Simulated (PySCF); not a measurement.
# RuN6H18 (+3): ligand-field states

Aim: compute the ligand-field states of RuN6H18 (+3).

Computed with PySCF 2.14.0 and routines of our own; the level stands in each step. Atoms count from 0.

## (1) The system as given

25 atoms, charge 3, states of the metal's open shell are computed; geometry from: model geometry, bond lengths from ionic radii.

## (2) Ligand-field states: state-averaged CASSCF

The job: settings as JSON, then the geometry in Å.

```
{"job": {"kind": "lf", "basis": {"metal": "x2c-TZVPall", "ligand": "x2c-SVPall"}, "nevpt": true}, "charge": 3, "metal": "Ru", "open_shell": "d5"}
Ru     0.000000     0.000000     0.000000
N      0.000000     0.000000     2.110000
H      0.942357     0.000000     2.500337
H     -0.471179     0.816105     2.500337
H     -0.471179    -0.816105     2.500337
N      0.000000     0.000000    -2.110000
H     -0.942357     0.000000    -2.500337
H      0.471179     0.816105    -2.500337
H      0.471179    -0.816105    -2.500337
N      2.110000     0.000000     0.000000
H      2.500337     0.942357     0.000000
H      2.500337    -0.471179     0.816105
H      2.500337    -0.471179    -0.816105
N     -2.110000     0.000000     0.000000
H     -2.500337    -0.942357     0.000000
H     -2.500337     0.471179     0.816105
H     -2.500337     0.471179    -0.816105
N      0.000000     2.110000     0.000000
H      0.000000     2.500337     0.942357
H      0.816105     2.500337    -0.471179
H     -0.816105     2.500337    -0.471179
N     -0.000000    -2.110000     0.000000
H     -0.000000    -2.500337    -0.942357
H      0.816105    -2.500337     0.471179
H     -0.816105    -2.500337     0.471179
```

With the program's defaults for keys left out, this is: state-averaged CASSCF of the metal d shell, SC-NEVPT2 on the averaged canonical orbitals, state-interaction spin-orbit coupling.

Launch:

```console
$ OMP_NUM_THREADS=1 python lf_run.py task.json out
```

The driver reads the jobs from task.json and runs them one after another.

Output:

```text
basis functions 237, electrons 101, active (5e, 5o)
stage 1: DIIS on the effective Fock matrix, level shift 0.30
cycle   1  E = -4860.9216867261  dE = -4.861e+03  max|g| = 1.876e+00
cycle   2  E = -4862.9777882156  dE = -2.056e+00  max|g| = 1.115e+00
cycle   3  E = -4861.9926945845  dE =  9.851e-01  max|g| = 9.598e-01
cycle   4  E = -4863.8546537249  dE = -1.862e+00  max|g| = 2.149e-01
cycle   5  E = -4863.9758736412  dE = -1.212e-01  max|g| = 1.018e-01
cycle   6  E = -4863.9814064346  dE = -5.533e-03  max|g| = 1.000e-01
cycle   7  E = -4863.9946666270  dE = -1.326e-02  max|g| = 5.433e-02
cycle   8  E = -4863.9995674770  dE = -4.901e-03  max|g| = 1.173e-02
cycle   9  E = -4863.9999845130  dE = -4.170e-04  max|g| = 3.525e-03
cycle  10  E = -4864.0000049689  dE = -2.046e-05  max|g| = 3.952e-03
cycle  11  E = -4864.0000234880  dE = -1.852e-05  max|g| = 2.619e-03
cycle  12  E = -4864.0000334460  dE = -9.958e-06  max|g| = 1.429e-03
cycle  13  E = -4864.0000358811  dE = -2.435e-06  max|g| = 8.058e-04
cycle  14  E = -4864.0000366894  dE = -8.082e-07  max|g| = 4.605e-04
cycle  15  E = -4864.0000369531  dE = -2.637e-07  max|g| = 2.498e-04
cycle  16  E = -4864.0000370251  dE = -7.200e-08  max|g| = 1.420e-04
cycle  17  E = -4864.0000370478  dE = -2.275e-08  max|g| = 7.912e-05
cycle  18  E = -4864.0000370544  dE = -6.530e-09  max|g| = 4.544e-05
cycle  19  E = -4864.0000370566  dE = -2.206e-09  max|g| = 2.603e-05
cycle  20  E = -4864.0000370572  dE = -6.830e-10  max|g| = 1.494e-05
cycle  21  E = -4864.0000370575  dE = -2.401e-10  max|g| = 8.906e-06
converged average energy = -4864.0000370575

 mult deg   label        CASSCF/cm-1   NEVPT2/cm-1
   2   2   2Eg                 0.0           0.0
   2   1   2Ag               266.4         300.0
   4   2   4Eg             18221.0       25519.3
   4   1   4Ag             18370.4       25687.4
   4   2   4Eg             23828.9       29818.6
   4   1   4Ag             23978.1       29987.9
   2   2   2Eg             27943.2       34157.3
   2   1   2Ag             28078.6       34311.1
   2   1   2Ag             29279.6       35797.2
   2   1   2Ag             31442.3       37385.0
   2   2   2Eg             31537.0       37491.8
   2   2   2Eg             33406.2       39189.6
   2   2   2Eg             38933.1       42533.8
   2   1   2Ag             39059.1       42660.7
   2   1   2Ag             38361.8       42961.5
   2   2   2Eg             38483.5       43084.2
   6   1   6Ag             27302.3       43183.6
   2   1   2Ag             42870.1       46325.4
   2   2   2Eg             49970.3       55094.4
   4   1   4Ag             47479.1       60358.9
   4   2   4Eg             48938.6       61353.3
   4   1   4Ag             52325.9       64831.2
   4   2   4Eg             52366.9       64865.7
   4   2   4Eg             54002.1       65615.5
   2   1   2Ag             57483.8       69034.3
   4   1   4Ag             61790.0       70536.5
   2   2   2Eg             60690.1       71956.5
   2   1   2Ag             60706.0       71969.9
   2   2   2Eg             63070.4       73292.5
   4   2   4Eg             63341.2       74226.6
   4   1   4Ag             63419.5       74293.8
   2   2   2Eg             65692.2       75918.0
   2   1   2Ag             65694.1       75923.7
   2   1   2Ag             65920.5       76187.4
   2   2   2Eg             65979.1       76235.9
   2   2   2Eg             67497.5       76873.7
   2   1   2Ag             67519.6       76886.7
   2   1   2Ag             67547.3       76961.1
   2   1   2Ag             69990.4       78467.9
   2   2   2Eg             71107.3       79294.2
   2   2   2Eg             75288.1       84502.5
   2   1   2Ag             75337.8       84544.7
   2   2   2Eg             79542.0       85521.0
   2   1   2Ag             78090.8       86245.6
   2   2   2Eg             78116.3       86270.8
   2   1   2Ag             89674.6       95742.0
   2   2   2Eg             89733.1       95772.3
   2   2   2Eg             93566.9       99238.5
   2   1   2Ag             93625.8       99289.6
   4   1   4Ag             87309.6      103452.1
   4   2   4Eg             87414.4      103581.9
   4   1   4Ag             93123.5      107977.6
   4   2   4Eg             93224.7      108112.3
   2   1   2Ag             97388.7      111270.6
   2   2   2Eg             97482.8      111404.7
   2   1   2Ag             98160.2      113221.1
   2   1   2Ag            103500.3      115483.9
   2   2   2Eg            103271.9      116144.4
   2   2   2Eg            103523.3      116220.9
   2   1   2Ag            107521.7      120062.0

spin-orbit levels / cm-1
      0.00  x2  2Eg 0.73 2Ag 0.26
   1711.12  x2  2Eg 1.00
   1922.40  x2  2Ag 0.73 2Eg 0.27
  26338.40  x2  4Eg 0.85 4Ag 0.12
  26361.56  x2  4Eg 0.68 4Ag 0.28
  26526.44  x2  4Eg 0.70 4Ag 0.28
  26801.72  x2  4Eg 0.90 4Ag 0.08
  26910.18  x2  4Ag 0.69 4Eg 0.29
  27109.85  x2  4Ag 0.50 4Eg 0.49
  30848.96  x2  4Eg 0.95 4Ag 0.03
  30944.25  x2  4Eg 0.85 4Ag 0.13
  30973.80  x2  4Eg 0.63 4Ag 0.35
  31143.79  x2  4Eg 0.93 4Ag 0.05
  31251.18  x2  4Ag 0.85 4Eg 0.13
  31318.94  x2  4Ag 0.56 4Eg 0.42
  34999.49  x2  2Eg 0.97
  35075.24  x2  2Ag 0.56 2Eg 0.41
  35893.47  x2  2Eg 0.57 2Ag 0.42
  37008.33  x2  2Ag 0.96
  38472.64  x2  2Eg 0.49 2Ag 0.47
  38834.05  x2  2Ag 0.50 2Eg 0.47
  38878.23  x2  2Eg 0.97
  40463.28  x2  2Eg 0.98
  40474.64  x2  2Eg 0.98
  43198.52  x2  2Eg 0.86 2Eg 0.13
  43282.57  x2  2Ag 0.51 2Eg 0.27 2Ag 0.14
  44266.85  x2  2Eg 0.48 2Ag 0.43 2Ag 0.04
  44353.19  x2  2Eg 0.58 2Ag 0.31 2Eg 0.08
  44463.85  x2  2Ag 0.41 2Eg 0.35 2Eg 0.11
  44482.46  x2  2Eg 0.86 2Eg 0.13
```

It took 40 s on 1 thread of Intel Xeon 6975P-C, shared host; peak memory 0.66 GiB.

Warnings kept with the result: strongly covalent, metal-shell active space is small for this complex.

In short:

```csv
quantity,value
spin-orbit constant ζ,1025 cm⁻¹
```

Powder susceptibility:

```csv
T (K),χT (cm³ K/mol),μ(eff)
2,0.427,1.85
5,0.429,1.85
10,0.432,1.86
20,0.439,1.87
30,0.445,1.89
50,0.458,1.91
75,0.474,1.95
100,0.489,1.98
150,0.521,2.04
200,0.553,2.10
250,0.585,2.16
300,0.616,2.22
```

Orbitals, density, ELF and potential are computed afterwards from the orbital file.

The spin density lies nearest to Ru0 88 %.

## (3) Ligand-field states: state-averaged CASSCF (axial bond length × 0.9)

The job: settings as JSON, then the geometry in Å.

```
{"job": {"kind": "lf", "basis": {"metal": "x2c-TZVPall", "ligand": "x2c-SVPall"}, "nevpt": true, "reuse": true}, "charge": 3, "metal": "Ru", "open_shell": "d5"}
Ru     0.000000     0.000000     0.000000
N      0.000000     0.000000     1.899000
H      0.942357     0.000000     2.289337
H     -0.471179     0.816105     2.289337
H     -0.471179    -0.816105     2.289337
N      0.000000     0.000000    -1.899000
H     -0.942357     0.000000    -2.289337
H      0.471179     0.816105    -2.289337
H      0.471179    -0.816105    -2.289337
N      2.110000     0.000000     0.000000
H      2.500337     0.942357     0.000000
H      2.500337    -0.471179     0.816105
H      2.500337    -0.471179    -0.816105
N     -2.110000     0.000000     0.000000
H     -2.500337    -0.942357     0.000000
H     -2.500337     0.471179     0.816105
H     -2.500337     0.471179    -0.816105
N      0.000000     2.110000     0.000000
H      0.000000     2.500337     0.942357
H      0.816105     2.500337    -0.471179
H     -0.816105     2.500337    -0.471179
N     -0.000000    -2.110000     0.000000
H     -0.000000    -2.500337    -0.942357
H      0.816105    -2.500337     0.471179
H     -0.816105    -2.500337     0.471179
```

Level: state-averaged CASSCF of the metal d shell, SC-NEVPT2 on the averaged canonical orbitals, state-interaction spin-orbit coupling.

Output:

```text
basis functions 237, electrons 101, active (5e, 5o)
start from the orbitals of the previous structure
stage 1: DIIS on the effective Fock matrix, level shift 0.30
cycle   1  E = -4856.6188718705  dE = -4.857e+03  max|g| = 9.924e+00
cycle   2  E = -4862.9282049076  dE = -6.309e+00  max|g| = 6.043e-01
cycle   3  E = -4863.7696899054  dE = -8.415e-01  max|g| = 3.196e-01
cycle   4  E = -4863.8755687735  dE = -1.059e-01  max|g| = 6.088e-02
cycle   5  E = -4863.8875170155  dE = -1.195e-02  max|g| = 1.892e-02
cycle   6  E = -4863.8890946849  dE = -1.578e-03  max|g| = 9.457e-03
cycle   7  E = -4863.8893508372  dE = -2.562e-04  max|g| = 5.059e-03
cycle   8  E = -4863.8893998644  dE = -4.903e-05  max|g| = 3.021e-03
cycle   9  E = -4863.8894101839  dE = -1.032e-05  max|g| = 1.694e-03
cycle  10  E = -4863.8894126074  dE = -2.424e-06  max|g| = 9.107e-04
cycle  11  E = -4863.8894131595  dE = -5.520e-07  max|g| = 4.846e-04
cycle  12  E = -4863.8894133061  dE = -1.466e-07  max|g| = 2.537e-04
cycle  13  E = -4863.8894133451  dE = -3.899e-08  max|g| = 1.290e-04
cycle  14  E = -4863.8894133556  dE = -1.052e-08  max|g| = 6.441e-05
cycle  15  E = -4863.8894133583  dE = -2.731e-09  max|g| = 3.168e-05
cycle  16  E = -4863.8894133590  dE = -6.721e-10  max|g| = 1.531e-05
cycle  17  E = -4863.8894133592  dE = -1.728e-10  max|g| = 7.223e-06
converged average energy = -4863.8894133592

 mult deg   label        CASSCF/cm-1   NEVPT2/cm-1
   2   1   2Ag                 0.0           0.0
   2   1   2Ag               103.9         110.0
   2   1   2Ag               973.4        1181.5
   4   1   4Ag             19059.1       26354.7
   4   1   4Ag             19197.9       26509.7
   4   1   4Ag             22911.7       28836.9
   2   1   2Ag             29176.7       35367.9
   2   1   2Ag             29293.5       35495.2
   2   1   2Ag             31342.4       37781.8
   4   1   4Ag             31382.4       38318.5
   2   1   2Ag             33215.2       38914.5
   2   1   2Ag             33310.1       39028.6
   2   1   2Ag             36928.1       40833.8
   2   1   2Ag             36221.2       41213.9
   2   1   2Ag             36770.5       41574.3
   4   1   4Ag             36242.3       42196.0
   4   1   4Ag             36360.2       42323.4
   2   1   2Ag             40654.5       46233.1
   2   1   2Ag             42179.6       47892.8
   2   1   2Ag             44992.9       50252.1
   2   1   2Ag             48271.5       52588.7
   2   1   2Ag             48378.1       52710.4
   2   1   2Ag             51720.4       55520.4
   2   1   2Ag             51842.8       55670.3
   2   1   2Ag             52187.9       55898.0
   6   1   6Ag             40330.0       56102.1
   2   1   2Ag             52363.8       56127.8
   4   1   4Ag             53394.8       64618.4
   2   1   2Ag             62859.3       67938.7
   4   1   4Ag             59714.9       72531.5
   4   1   4Ag             61812.2       74119.2
   2   1   2Ag             64236.6       75108.3
   2   1   2Ag             64341.3       75218.9
   4   1   4Ag             64453.8       76971.6
   4   1   4Ag             64644.3       77002.2
   4   1   4Ag             64845.8       77137.5
   4   1   4Ag             64864.8       77154.0
   2   1   2Ag             67847.0       77398.6
   4   1   4Ag             67120.4       78278.3
   2   1   2Ag             68013.7       78358.9
   2   1   2Ag             70648.2       79684.6
   2   1   2Ag             71327.2       81705.0
   2   1   2Ag             71703.7       82259.0
   2   1   2Ag             76919.4       86011.9
   4   1   4Ag             75240.0       86068.8
   2   1   2Ag             75804.9       86310.9
   2   1   2Ag             76834.8       86313.3
   2   1   2Ag             75816.1       86328.7
   4   1   4Ag             75837.6       86414.6
   4   1   4Ag             75895.7       86470.4
   2   1   2Ag             77065.1       87118.9
   2   1   2Ag             79177.2       88068.5
   2   1   2Ag             79183.8       88076.8
   2   1   2Ag             82606.4       90617.7
   4   1   4Ag             82704.8       91520.2
   2   1   2Ag             84043.7       91850.7
   2   1   2Ag             84082.9       92294.9
   2   1   2Ag             83985.0       92377.2
   2   1   2Ag             85555.8       93405.7
   2   1   2Ag             84662.3       94190.8

spin-orbit levels / cm-1
      0.00  x2  2Ag 0.46 2Ag 0.40 2Ag 0.14
   1512.78  x2  2Ag 0.52 2Ag 0.48
   2373.60  x2  2Ag 0.86 2Ag 0.08 2Ag 0.06
  26756.26  x2  4Ag 0.55 4Ag 0.41 4Ag 0.03
  27133.99  x2  4Ag 0.70 4Ag 0.28
  27471.01  x2  4Ag 0.69 4Ag 0.28
  27817.84  x2  4Ag 0.57 4Ag 0.42
  29809.91  x2  4Ag 0.96
  29874.44  x2  4Ag 0.95
  35863.18  x2  2Ag 0.56 2Ag 0.42
  36752.40  x2  2Ag 0.56 2Ag 0.42
  38759.86  x2  2Ag 0.98
  39037.80  x2  4Ag 0.95
  39190.02  x2  4Ag 0.98
  39793.30  x2  2Ag 0.92 2Ag 0.04
  39911.27  x2  2Ag 0.90 2Ag 0.05 2Ag 0.03
  41833.70  x2  2Ag 0.87 2Ag 0.04 2Ag 0.03
  42164.71  x2  2Ag 0.77 2Ag 0.13 4Ag 0.04
  42470.14  x2  2Ag 0.56 2Ag 0.20 4Ag 0.13
  42920.86  x2  4Ag 0.43 4Ag 0.31 2Ag 0.23
  43111.53  x2  4Ag 0.66 4Ag 0.26 2Ag 0.06
  43387.58  x2  4Ag 0.69 4Ag 0.28
  43629.65  x2  4Ag 0.55 4Ag 0.40
  47082.00  x2  2Ag 0.98
  48915.52  x2  2Ag 0.99
  51139.70  x2  2Ag 0.96
  53451.66  x2  2Ag 0.64 2Ag 0.31
  53791.73  x2  2Ag 0.65 2Ag 0.32
  56078.08  x2  2Ag 0.56 2Ag 0.41
  56892.78  x2  2Ag 0.97
```

It took 27 s on 1 thread of Intel Xeon 6975P-C, shared host; peak memory 0.66 GiB.

Warnings kept with the result: strongly covalent, metal-shell active space is small for this complex; spin Hamiltonian not valid, low-lying orbital states.

In short:

```csv
quantity,value
spin-orbit constant ζ,1012 cm⁻¹
```

Powder susceptibility:

```csv
T (K),χT (cm³ K/mol),μ(eff)
2,0.456,1.91
20,0.466,1.93
100,0.510,2.02
300,0.619,2.22
```

## (4) Ligand-field states: state-averaged CASSCF (axial bond length × 0.95)

Settings changed since step 3:

```diff
@@ -2,10 +2,10 @@
 Ru     0.000000     0.000000     0.000000
-N      0.000000     0.000000     1.899000
-H      0.942357     0.000000     2.289337
-H     -0.471179     0.816105     2.289337
-H     -0.471179    -0.816105     2.289337
-N      0.000000     0.000000    -1.899000
-H     -0.942357     0.000000    -2.289337
-H      0.471179     0.816105    -2.289337
-H      0.471179    -0.816105    -2.289337
+N      0.000000     0.000000     2.004500
+H      0.942357     0.000000     2.394837
+H     -0.471179     0.816105     2.394837
+H     -0.471179    -0.816105     2.394837
+N      0.000000     0.000000    -2.004500
+H     -0.942357     0.000000    -2.394837
+H      0.471179     0.816105    -2.394837
+H      0.471179    -0.816105    -2.394837
 N      2.110000     0.000000     0.000000
```

Level: state-averaged CASSCF of the metal d shell, SC-NEVPT2 on the averaged canonical orbitals, state-interaction spin-orbit coupling.

Output:

```text
basis functions 237, electrons 101, active (5e, 5o)
start from the orbitals of the previous structure
stage 1: DIIS on the effective Fock matrix, level shift 0.30
cycle   1  E = -4860.7315529904  dE = -4.861e+03  max|g| = 6.388e+00
cycle   2  E = -4863.8402306990  dE = -3.109e+00  max|g| = 3.169e-01
cycle   3  E = -4863.9444269074  dE = -1.042e-01  max|g| = 9.066e-02
cycle   4  E = -4863.9532636145  dE = -8.837e-03  max|g| = 4.492e-02
cycle   5  E = -4863.9563136182  dE = -3.050e-03  max|g| = 1.451e-02
cycle   6  E = -4863.9567003107  dE = -3.867e-04  max|g| = 5.851e-03
cycle   7  E = -4863.9567515277  dE = -5.122e-05  max|g| = 2.457e-03
cycle   8  E = -4863.9567627186  dE = -1.119e-05  max|g| = 1.001e-03
cycle   9  E = -4863.9567645136  dE = -1.795e-06  max|g| = 5.420e-04
cycle  10  E = -4863.9567648454  dE = -3.319e-07  max|g| = 2.972e-04
cycle  11  E = -4863.9567649150  dE = -6.954e-08  max|g| = 1.608e-04
cycle  12  E = -4863.9567649311  dE = -1.607e-08  max|g| = 8.380e-05
cycle  13  E = -4863.9567649349  dE = -3.858e-09  max|g| = 4.306e-05
cycle  14  E = -4863.9567649360  dE = -1.088e-09  max|g| = 2.123e-05
cycle  15  E = -4863.9567649362  dE = -2.165e-10  max|g| = 1.050e-05
cycle  16  E = -4863.9567649363  dE = -5.002e-11  max|g| = 5.088e-06
converged average energy = -4863.9567649363

 mult deg   label        CASSCF/cm-1   NEVPT2/cm-1
   2   1   2Ag                 0.0           0.0
   2   1   2Ag                83.8         101.2
   2   1   2Ag               490.1         592.9
   4   1   4Ag             18862.5       26104.0
   4   1   4Ag             19018.5       26283.8
   4   1   4Ag             23439.7       29356.9
   4   1   4Ag             24475.6       31701.4
   2   1   2Ag             28829.5       34983.1
   2   1   2Ag             28964.5       35138.2
   4   1   4Ag             29356.8       35409.6
   4   1   4Ag             29504.4       35576.8
   2   1   2Ag             30788.3       37194.9
   2   1   2Ag             32651.2       38482.3
   2   1   2Ag             32742.7       38602.6
   2   1   2Ag             33437.7       39588.4
   2   1   2Ag             35546.4       40992.3
   2   1   2Ag             36114.2       41246.4
   2   1   2Ag             38264.7       42776.8
   2   1   2Ag             37323.9       43245.2
   2   1   2Ag             39846.0       44132.6
   2   1   2Ag             42580.3       46838.1
   2   1   2Ag             42684.3       46964.3
   2   1   2Ag             44723.8       48721.5
   2   1   2Ag             44866.7       48887.8
   6   1   6Ag             33412.3       49306.4
   2   1   2Ag             46615.3       50174.1
   2   1   2Ag             50978.8       55176.7
   2   1   2Ag             56010.1       61125.4
   4   1   4Ag             52619.3       64308.4
   4   1   4Ag             53266.4       66174.8
   4   1   4Ag             54973.6       67410.5
   4   1   4Ag             58046.3       70627.8
   4   1   4Ag             58251.5       70720.3
   4   1   4Ag             58241.1       70721.1
   4   1   4Ag             58727.9       70792.9
   4   1   4Ag             60189.8       71656.9
   2   1   2Ag             63594.2       74522.7
   2   1   2Ag             63027.8       74557.2
   2   1   2Ag             63702.8       74650.4
   2   1   2Ag             67555.1       77191.2
   2   1   2Ag             66362.3       77517.4
   2   1   2Ag             68095.1       78129.0
   2   1   2Ag             67974.2       78301.2
   4   1   4Ag             70447.8       79463.0
   4   1   4Ag             68969.9       79890.7
   4   1   4Ag             69223.2       80012.3
   4   1   4Ag             69284.4       80068.8
   2   1   2Ag             69888.7       80413.0
   2   1   2Ag             69921.3       80450.3
   2   1   2Ag             72043.1       81109.4
   2   1   2Ag             72603.7       81270.9
   2   1   2Ag             71310.9       81479.1
   2   1   2Ag             72866.3       82457.4
   2   1   2Ag             72871.3       82459.9
   2   1   2Ag             76878.4       84572.1
   2   1   2Ag             77024.3       84989.7
   2   1   2Ag             75562.1       85386.5
   2   1   2Ag             75672.2       85507.9
   2   1   2Ag             76000.4       85917.4
   2   1   2Ag             82053.3       90100.1

spin-orbit levels / cm-1
      0.00  x2  2Ag 0.41 2Ag 0.36 2Ag 0.22
   1632.87  x2  2Ag 0.50 2Ag 0.49
   2021.96  x2  2Ag 0.77 2Ag 0.14 2Ag 0.08
  26681.44  x2  4Ag 0.58 4Ag 0.39
  27033.34  x2  4Ag 0.74 4Ag 0.24
  27364.30  x2  4Ag 0.74 4Ag 0.24
  27654.61  x2  4Ag 0.59 4Ag 0.40
  30436.52  x2  4Ag 0.97
  30489.11  x2  4Ag 0.96
  32568.82  x2  4Ag 0.96
  32702.80  x2  4Ag 0.98
  35652.56  x2  2Ag 0.58 2Ag 0.39
  36166.90  x2  4Ag 0.60 4Ag 0.37
  36375.42  x2  4Ag 0.46 2Ag 0.22 4Ag 0.14
  36494.47  x2  4Ag 0.35 2Ag 0.34 2Ag 0.25
  36682.87  x2  4Ag 0.78 4Ag 0.17
  36848.18  x2  4Ag 0.60 4Ag 0.36
  38366.24  x2  2Ag 0.94
  39540.85  x2  2Ag 0.88 2Ag 0.05 2Ag 0.03
  39669.19  x2  2Ag 0.88 2Ag 0.06
  40657.55  x2  2Ag 0.90 2Ag 0.03
  42158.07  x2  2Ag 0.96
  42427.01  x2  2Ag 0.95
  43842.14  x2  2Ag 0.98
  44379.13  x2  2Ag 0.98
  45111.52  x2  2Ag 0.95
  47852.43  x2  2Ag 0.65 2Ag 0.30 2Ag 0.03
  48173.25  x2  2Ag 0.66 2Ag 0.30
  49411.29  x2  2Ag 0.56 2Ag 0.40
  50356.04  x2  2Ag 0.58 2Ag 0.41
```

Wall time 24 s (1 thread of Intel Xeon 6975P-C, shared host); peak memory 0.66 GiB.

Warnings kept with the result: strongly covalent, metal-shell active space is small for this complex; spin Hamiltonian not valid, low-lying orbital states.

Key values:

```csv
quantity,value
spin-orbit constant ζ,1021 cm⁻¹
```

Powder susceptibility:

```csv
T (K),χT (cm³ K/mol),μ(eff)
2,0.430,1.85
20,0.441,1.88
100,0.490,1.98
300,0.612,2.21
```

(Continued in part 2 of 2.)
